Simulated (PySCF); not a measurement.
# One shape, several levels: CH9GaSi2 (SMILES [SiH3][CH]([SiH3])[GaH2])

Wanted: a comparison of 6 runs (B3LYP/6-31G*, B3LYP/6-31G**, BP86/def2-SVP, PBE0/def2-SVP, r2SCAN/def2-TZVP) of CH9GaSi2. 

The calculation is run with PySCF 2.14.0.

### Step 1. The structure to begin with

CH9GaSi2: 13 atoms, total charge 0, spin state singlet. SMILES: `[SiH3][CH]([SiH3])[GaH2]`. The shape comes from GFN2-xTB, which is rough for such elements, and wasn't checked as a minimum.

Bond lengths: Si1–C2 1.900 Å, C2–Si3 1.900 Å, C2–Ga4 2.029 Å, Si1–H5 1.469 Å, Si1–H6 1.473 Å, Si1–H7 1.474 Å, C2–H8 1.096 Å, Si3–H9 1.469 Å, Si3–H10 1.474 Å, Si3–H11 1.473 Å, Ga4–H12 1.590 Å, Ga4–H13 1.589 Å. Some angles: Si1–C2–Si3 116.5°, Si1–C2–Ga4 106.6°, Si3–C2–Ga4 106.5°, Si1–C2–H8 108.8°, Si3–C2–H8 108.4°, Ga4–C2–H8 109.8°, C2–Si1–H5 110.5°, C2–Si1–H6 109.6°, C2–Si1–H7 109.1°, C2–Si3–H9 110.4°.

### Step 2. Energy and gradient at B3LYP/6-31G(d) (spherical functions) (run 1)

The input, input.py:

```python
# [SiH3][CH]([SiH3])[GaH2]
import pyscf.grad
from pyscf import gto, dft

mol = gto.M(
    atom=[
    ('Si', (-0.584070, 1.573290, -0.637700)),
    ('C', (-0.476310, -0.264310, -0.166200)),
    ('Si', (1.032650, -1.219720, -0.814930)),
    ('Ga', (-0.379590, -0.337850, 1.859100)),
    ('H', (-0.631240, 1.726580, -2.097460)),
    ('H', (-1.800980, 2.161900, -0.052560)),
    ('H', (0.598190, 2.277130, -0.110320)),
    ('H', (-1.383450, -0.771440, -0.513780)),
    ('H', (1.013640, -1.271520, -2.282480)),
    ('H', (2.260790, -0.541200, -0.364430)),
    ('H', (1.016470, -2.593550, -0.284050)),
    ('H', (0.223370, -1.571810, 2.660020)),
    ('H', (-0.889460, 0.832520, 2.804790)),
],
    verbose=4,
    basis='6-31g*',
    max_memory=1860,
)

ks = dft.RKS(mol, xc='b3lyp')
ks.conv_tol = 1e-10
ks.grids.level = 5
ks.kernel()
if not ks.converged:
    ks = ks.newton().run(ks.mo_coeff, ks.mo_occ)

e_tot = ks.e_tot
print('E = %.10f Eh' % e_tot)
grad = ks.Gradients().kernel()
ks.analyze()
```

Run with:

```console
$ OMP_NUM_THREADS=1 python input.py
```

What it wrote:

```text
PySCF version 2.14.0

[... 97 lines left out ...]
Nuclear Repulsion Energy =             398.754527954594664
[... 14 lines left out ...]
MO #9   energy= -5.5273095999574   occ= 2
[... 12 lines left out ...]
MO #22  energy= -0.842919374401683 occ= 2
[... 12 lines left out ...]
MO #35  energy= -0.3167774523423   occ= 2
[... 12 lines left out ...]
MO #48  energy= 0.109720016791882  occ= 0
[... 12 lines left out ...]
MO #61  energy= 0.393818956589133  occ= 0
[... 12 lines left out ...]
MO #74  energy= 0.704327649863019  occ= 0
[... 12 lines left out ...]
MO #87  energy= 1.19130646545488   occ= 0
[... 12 lines left out ...]
MO #100 energy= 3.01446419699932   occ= 0
[... 116 lines left out ...]
Dipole moment(X, Y, Z, Debye): -0.56790, -0.30989, -0.35837
```

It took 1.9 min on 1 thread of Intel Xeon at 2.50GHz (Skylake/Cascade Lake), shared host; peak memory 1 GiB.

### Step 3. Energy and gradient at B3LYP/6-31G(d) (Cartesian functions) (run 2)

The input, job.py:

```python
import pyscf.grad
from pyscf import gto, dft

mol = gto.Mole()
mol.atom = '''
Si    -0.584070     1.573290    -0.637700
C     -0.476310    -0.264310    -0.166200
Si     1.032650    -1.219720    -0.814930
Ga    -0.379590    -0.337850     1.859100
H     -0.631240     1.726580    -2.097460
H     -1.800980     2.161900    -0.052560
H      0.598190     2.277130    -0.110320
H     -1.383450    -0.771440    -0.513780
H      1.013640    -1.271520    -2.282480
H      2.260790    -0.541200    -0.364430
H      1.016470    -2.593550    -0.284050
H      0.223370    -1.571810     2.660020
H     -0.889460     0.832520     2.804790
'''
mol.basis = '6-31g*'
mol.max_memory = 1860
mol.verbose = 4
mol.cart = True
mol.build()

mf = dft.RKS(mol, xc='b3lyp')
mf.grids.level = 5
mf.conv_tol = 1e-10
mf.kernel()
if not mf.converged:
    mf = mf.newton().run(mf.mo_coeff, mf.mo_occ)

e_tot = mf.e_tot
print('E = %.10f Eh' % e_tot)
grad = mf.Gradients().kernel()
mf.analyze()
```

Run with:

```console
$ OMP_NUM_THREADS=1 python job.py
```

What it wrote:

```text
PySCF version 2.14.0

[... 82 lines left out ...]
converged SCF energy = -2547.11297961515
[... 29 lines left out ...]
MO #8   energy= -10.1834988705164  occ= 2
[... 13 lines left out ...]
MO #22  energy= -0.838721510203066 occ= 2
[... 13 lines left out ...]
MO #36  energy= -0.290690116572065 occ= 2
[... 13 lines left out ...]
MO #50  energy= 0.165407986347213  occ= 0
[... 13 lines left out ...]
MO #64  energy= 0.447447120999657  occ= 0
[... 13 lines left out ...]
MO #78  energy= 0.882344672156051  occ= 0
[... 13 lines left out ...]
MO #92  energy= 1.82026020658637   occ= 0
[... 13 lines left out ...]
MO #106 energy= 73.8950910991802   occ= 0
[... 122 lines left out ...]
Dipole moment(X, Y, Z, Debye): -0.56901, -0.30994, -0.36290
```

It took 2 min on 1 thread of Intel Xeon at 2.50GHz (Skylake/Cascade Lake), shared host; peak memory 1.1 GiB.

Runs 3 to 5 aren't shown in full; the table further down has their settings and results.

### Step 4. Energy and forces at r2SCAN/def2-TZVP (run 6)

The input, geometry.xyz:

```xyz
13

Si    -0.584070     1.573290    -0.637700
C     -0.476310    -0.264310    -0.166200
Si     1.032650    -1.219720    -0.814930
Ga    -0.379590    -0.337850     1.859100
H     -0.631240     1.726580    -2.097460
H     -1.800980     2.161900    -0.052560
H      0.598190     2.277130    -0.110320
H     -1.383450    -0.771440    -0.513780
H      1.013640    -1.271520    -2.282480
H      2.260790    -0.541200    -0.364430
H      1.016470    -2.593550    -0.284050
H      0.223370    -1.571810     2.660020
H     -0.889460     0.832520     2.804790
```

The input, calc.py:

```python
from pyscf import gto, dft

mol = gto.Mole()
mol.atom = 'geometry.xyz'
mol.verbose = 4
mol.max_memory = 1860
mol.spin = 0
mol.basis = 'def2-tzvp'
mol.build()

calc0 = dft.RKS(mol, xc='r2scan')
calc0.grids.level = 5
calc0.conv_tol = 1e-10
calc0.kernel()
if not calc0.converged:
    calc0 = calc0.newton().run(calc0.mo_coeff, calc0.mo_occ)

etot = calc0.e_tot
print('E(%s) = %.9f' % ('R2SCAN', etot))
grad = calc0.nuc_grad_method().kernel()
calc0.analyze()
```

Run with:

```console
$ OMP_NUM_THREADS=1 python calc.py
```

What it wrote:

```text
PySCF version 2.14.0

[... 115 lines left out ...]
MO #7   energy= -40.4582095110166  occ= 2
[... 24 lines left out ...]
MO #32  energy= -0.33209264805055  occ= 2
[... 24 lines left out ...]
MO #57  energy= 0.194110077207945  occ= 0
[... 24 lines left out ...]
MO #82  energy= 0.549541157882397  occ= 0
[... 24 lines left out ...]
MO #107 energy= 1.02592943293479   occ= 0
[... 24 lines left out ...]
MO #132 energy= 1.49289450178251   occ= 0
[... 24 lines left out ...]
MO #157 energy= 2.25464926656372   occ= 0
[... 24 lines left out ...]
MO #182 energy= 3.01193396883752   occ= 0
[... 24 lines left out ...]
MO #207 energy= 22.1774265639447   occ= 0
[... 223 lines left out ...]
Dipole moment(X, Y, Z, Debye): -0.65699, -0.37686, -0.23235
```

It took 13 min on 1 thread of Intel Xeon at 2.50GHz (Skylake/Cascade Lake), shared host; peak memory 1.7 GiB.

### Step 5. The series

| run | level | Cartesian functions | energy (Eh) | dipole moment (D) | HOMO energy (eV) | LUMO energy (eV) | wall time |
| --- | --- | --- | --- | --- | --- | --- | --- |
| 1 | B3LYP/6-31G* (spherical functions) | no | -2547.104034 | 0.74 | -7.57 | -1.96 | 1.9 min |
| 2 | B3LYP/6-31G* (Cartesian functions) | yes | -2547.112980 | 0.74 | -7.56 | -1.95 | 2 min |
| 3 | B3LYP/6-31G** (spherical functions) | no | -2547.114676 | 0.72 | -7.56 | -1.97 | 2.8 min |
| 4 | BP86/def2-SVP | no | -2547.181718 | 0.73 | -6.83 | -2.63 | 2.1 min |
| 5 | PBE0/def2-SVP | no | -2546.315307 | 0.73 | -7.90 | -1.76 | 2.2 min |
| 6 | r2SCAN/def2-TZVP | no | -2547.271455 | 0.79 | -7.02 | -2.34 | 13 min |

### Step 6. Outcome

| quantity | value |
| --- | --- |
| run 6: total energy | -2547.27146 Eh |
| run 6: dipole moment | 0.79 D |
| run 6: HOMO energy | -7.02 eV |
| run 6: LUMO energy | -2.34 eV |
| run 6: HOMO–LUMO gap | 4.68 eV |
| run 6: largest force on an atom | 1.000 eV/Å |

What this shows: The dipole moment (its size) runs from 0.72 D (B3LYP/6-31G**) to 0.79 D (r2SCAN/def2-TZVP). The two ends differ in method and basis. The HOMO–LUMO gap runs from 4.20 eV (BP86/def2-SVP) to 6.14 eV (PBE0/def2-SVP). Totals of different functionals can't be ranked against each other. All runs together took 24 min, the longest 13 min.
